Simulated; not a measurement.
# Cu3P: the cost of one run

Method: DFT PBE, scalar-relativistic, plane waves, PAW.

**1. Starting point**

Symmetry: Im-3m, No. 229, cubic system. Conventional cell: a = 4.936 Å, b = 4.936 Å, c = 4.936 Å, α = 90.00°, β = 90.00°, γ = 90.00°. Around Cu (site symmetry 4/mmm) lie 4 Cu at 2.47 Å and 2 P at 2.47 Å. P (site symmetry m-3m) is surrounded by 6 Cu at 2.47 Å.

Structure file:

```
Cu P
1.0
    -2.46815    2.46815    2.46815
     2.46815   -2.46815    2.46815
     2.46815    2.46815   -2.46815
Cu P
3 1
Cartesian
  2.4682 0.0000 0.0000
  0.0000 2.4682 0.0000
  0.0000 0.0000 2.4682
  0.0000 0.0000 0.0000
```

A structure generator made this guess: random cell by space group and Wyckoff sites (Im-3m, No. 229). Lengths come from tabulated atomic sizes and are only a guess.

**2. The guess as it stands, on a coarse mesh**

File input.yaml:

```yaml
crystal:
  lattice:
    - [-2.4681518, 2.4681518, 2.4681518]
    - [2.4681518, -2.4681518, 2.4681518]
    - [2.4681518, 2.4681518, -2.4681518]
  atoms:
    - { symbol: Cu, position: [0.0, 0.5, 0.5] }
    - { symbol: Cu, position: [0.5, 0.0, 0.5] }
    - { symbol: Cu, position: [0.5, 0.5, 0.0] }
    - { symbol: P, position: [0.0, 0.0, 0.0] }
basis:
  ecutwfc: 420
kpoints:
  mp_grid: { grid: [6, 6, 6] }
hamiltonian:
  xc: pbe
scf:
  occupations: { method: gaussian, width: 0.1 }
  lower_state_search: "off"
output:
  forces: true
  stress: true
  eigenvalues: true
```

Command:

```sh
dft run input.yaml --threads 1 --pin off --max-ram 2560MiB --backend cpu --events-out ev --progress --plain --runs-dir out
```

Q: Estimate wall time and peak memory on 1 thread of Arm Neoverse V1, shared host.

About 2 s, with a peak of 0.32 GiB.
